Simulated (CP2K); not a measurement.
# GFN1-xTB run of CH3K (SMILES [CH3][K])

What is the vertical singlet–triplet gap of CH3K at GFN1-xTB? 

Program for the calculation: CP2K 2026.2.

3 further runs of the same task are left out: 1 that didn't finish, 2 set aside as unsound or not needed.

## 1. Starting point

CH3K has 5 atoms, charge 0, and is taken as a singlet. SMILES: `[CH3][K]`. The coordinates come from a PBE0-D4/def2-TZVP relaxation.

Bond lengths: C1–K2 2.676 Å, C1–H3 1.098 Å, C1–H4 1.098 Å, C1–H5 1.098 Å. Angles: K2–C1–H3 111.7°, K2–C1–H4 111.7°, K2–C1–H5 111.7°, H3–C1–H4 107.2°, H3–C1–H5 107.2°, H4–C1–H5 107.2°.

## 2. Energy and forces at GFN1-xTB

File job.inp:

```
&FORCE_EVAL
 METHOD QS
 &DFT
  CHARGE 0
  MULTIPLICITY 1
  &QS
   METHOD XTB
   EPS_DEFAULT 1.0E-10
   &XTB
    GFN_TYPE 1
    CHECK_ATOMIC_CHARGES F
   &END XTB
  &END QS
  &POISSON
   PERIODIC NONE
   POISSON_SOLVER ANALYTIC
  &END POISSON
  &SCF
   SCF_GUESS ATOMIC
   EPS_SCF 1.0E-07
   MAX_SCF 40
   &OT ON
    MINIMIZER CG
    PRECONDITIONER FULL_ALL
   &END OT
   &OUTER_SCF
    EPS_SCF 1.0E-07
    MAX_SCF 5
   &END OUTER_SCF
  &END SCF
  &PRINT
   &MOMENTS
    PERIODIC F
    REFERENCE COM
    MAX_MOMENT 1
   &END MOMENTS
   &MO_CUBES
    NLUMO 5
    NHOMO -1
    WRITE_CUBE F
   &END MO_CUBES
   &HIRSHFELD OFF
   &END HIRSHFELD
  &END PRINT
 &END DFT
 &SUBSYS
  &CELL
   ABC [angstrom] 13.2 11.9 12
   PERIODIC NONE
  &END CELL
  &COORD
   UNIT bohr
   C     -0.4567468     0.1456979    -0.2330032
   K      3.9073867    -1.4473412     1.7625476
   H     -2.0624471    -0.2469872     1.0210190
   H     -0.8549121    -0.7815907    -2.0460065
   H     -0.4389834     2.1909485    -0.5826026
  &END COORD
  &TOPOLOGY
   &CENTER_COORDINATES
   &END CENTER_COORDINATES
  &END TOPOLOGY
 &END SUBSYS
 &PRINT
  &FORCES ON
  &END FORCES
 &END PRINT
&END FORCE_EVAL

&GLOBAL
 PROJECT job
 RUN_TYPE ENERGY_FORCE
 PRINT_LEVEL MEDIUM
&END GLOBAL
```

On the command line:

```
$ OMP_NUM_THREADS=1 cp2k.psmp job.inp > job.out
```

Output:

```text
CP2K| version string:                                       CP2K version 2026.2
[...]
 GLOBAL| Method name                                                        CP2K
[...]
 GLOBAL| Run type                                                   ENERGY_FORCE
[...]
                             - Atoms:                                          5
[...]
                             - Spherical basis functions:                     14
[...]
 Number of electrons:                                                          8
[...]
     1 OT CG       0.15E+00    0.0     0.08289060        -3.9525242459 -3.95E+00
[...]
    10 OT CG       0.11E+00    0.0     0.00000006        -3.9806114709 -9.72E-13
  *** SCF run converged in    10 steps ***
[...]
 TB_DIPOLE| Moment [Debye]          5.27490310      -1.92553113       2.41203908
 TB_DIPOLE| Derivative [a.u.]       0.00000000       0.00000000       0.00000000
[...]
 ENERGY| Total FORCE_EVAL ( QS ) energy [hartree]             -3.980611470919642
 FORCES| Atomic forces [hartree/bohr]
 FORCES|   Atom     x               y               z               |f|
 FORCES|      1  1.47553402E-02 -5.36074638E-03  6.72120599E-03   1.70772444E-02
 FORCES|      2 -1.56980803E-03  5.73422490E-04 -7.18289299E-04   1.81907947E-03
 FORCES|      3 -4.85851350E-03  1.29581068E-03 -1.25151047E-03   5.18175233E-03
 FORCES|      4 -4.26360240E-03  1.03939351E-03 -2.72820292E-03   5.16737220E-03
 FORCES|      5 -4.06341625E-03  2.45211969E-03 -2.02320331E-03   5.15922419E-03
 FORCES| Sum     3.20923843E-17  2.68882139E-17 -5.55111512E-17
 FORCES| Total atomic force                                       6.95297425E-17
[...]
```

Wall time 0.49 s (1 thread of Arm Neoverse V1, shared host).

## 3. The triplet

File job.inp:

```
&GLOBAL
 PROJECT job
 RUN_TYPE ENERGY_FORCE
 PRINT_LEVEL MEDIUM
&END
&FORCE_EVAL
 METHOD QS
 &DFT
  CHARGE 0
  MULTIPLICITY 3
  LSD T
  &QS
   METHOD XTB
   EPS_DEFAULT 1.0E-10
   &XTB
    GFN_TYPE 1
    CHECK_ATOMIC_CHARGES F
   &END
  &END
  &POISSON
   PERIODIC NONE
   POISSON_SOLVER ANALYTIC
  &END
  &SCF
   SCF_GUESS ATOMIC
   EPS_SCF 1.0E-07
   MAX_SCF 80
   ADDED_MOS 2
   &DIAGONALIZATION
    ALGORITHM STANDARD
   &END
   &MIXING
    METHOD BROYDEN_MIXING
    ALPHA 0.4
    NBUFFER 8
   &END
  &END
  &PRINT
   &MOMENTS
    PERIODIC F
    REFERENCE COM
    MAX_MOMENT 1
   &END
   &MO ON
    ENERGIES T
    OCCUPATION_NUMBERS T
    NDIGITS 6
    &EACH
     QS_SCF 0
    &END
    ADD_LAST NUMERIC
   &END
   &HIRSHFELD OFF
   &END
  &END
 &END
 &SUBSYS
  &CELL
   ABC [angstrom] 13.2 11.9 12
   PERIODIC NONE
  &END
  &COORD
   UNIT bohr
   C     -0.4567468     0.1456979    -0.2330032
   K      3.9073867    -1.4473412     1.7625476
   H     -2.0624471    -0.2469872     1.0210190
   H     -0.8549121    -0.7815907    -2.0460065
   H     -0.4389834     2.1909485    -0.5826026
  &END
  &TOPOLOGY
   &CENTER_COORDINATES
   &END
  &END
 &END
 &PRINT
  &FORCES ON
  &END
 &END
&END
```

On the command line:

```
$ OMP_NUM_THREADS=1 cp2k.psmp job.inp > job.out
```

Output:

```text
CP2K| version string:                                       CP2K version 2026.2
[...]
 GLOBAL| Method name                                                        CP2K
[...]
 GLOBAL| Run type                                                   ENERGY_FORCE
[...]
                             - Atoms:                                          5
[...]
                             - Spherical basis functions:                     14
[...]
 Number of electrons:                                                          5
[...]
     1 NoMix/Diag. 0.40E+00    0.0     0.03913263        -3.8458909034 -3.85E+00
[...]
    14 Broy./Diag. 0.40E+00    0.0     0.00000009        -3.8461493077 -5.29E-09
  *** SCF run converged in    14 steps ***
[...]
 TB_DIPOLE| Moment [Debye]         -0.24163619       0.08819053      -0.11047267
 TB_DIPOLE| Derivative [a.u.]       0.00000000       0.00000000       0.00000000
[...]
 ENERGY| Total FORCE_EVAL ( QS ) energy [hartree]             -3.846149308993047
 FORCES| Atomic forces [hartree/bohr]
 FORCES|   Atom     x               y               z               |f|
 FORCES|      1 -4.14549475E-02  1.51617530E-02 -1.89880007E-02   4.80513849E-02
 FORCES|      2  8.36003675E-04 -3.04845349E-04  3.81811030E-04   9.68303927E-04
 FORCES|      3  1.30779921E-02 -5.25234682E-03  6.95139993E-03   1.57144197E-02
 FORCES|      4  1.36710108E-02 -5.50698676E-03  5.47586183E-03   1.57228655E-02
 FORCES|      5  1.38699410E-02 -4.09757406E-03  6.17892789E-03   1.57271906E-02
 FORCES| Sum     1.38777878E-17 -7.89299182E-17  1.24032729E-16
 FORCES| Total atomic force                                       1.47670724E-16
[...]
```

Wall time 0.36 s (1 thread of Arm Neoverse V1, shared host).

## 4. Outcome

At GFN1-xTB:

```
                                          quantity         value
                             singlet: total energy   -3.98061 Eh
singlet: dipole moment (from atomic charges alone)        6.11 D
                              singlet: HOMO energy      -8.03 eV
                        singlet: dispersion energy  -1.89 kJ/mol
                 singlet: largest force on an atom    0.878 eV/Å
                             triplet: total energy   -3.84615 Eh
triplet: dipole moment (from atomic charges alone)        0.28 D
       triplet: HOMO energy (highest over α and β)      -5.83 eV
                        triplet: dispersion energy  -1.89 kJ/mol
                 triplet: largest force on an atom    2.471 eV/Å
  vertical energy of the triplet above the singlet      3.659 eV
```

What this shows: The method runs without spin polarisation, so open shells lack the exchange term that lowers high spin: such gaps come out too high and can have the wrong sign. The largest force (singlet) is 0.88 eV/Å: the shape isn't a stationary point for this species at this level. At this shape the triplet lies 3.66 eV (353 kJ/mol) above the singlet. The dipole (singlet) comes from point charges on the atoms alone, without atomic dipoles, so it is partial. The dipole (triplet) comes from point charges on the atoms alone, without atomic dipoles, so it is partial.
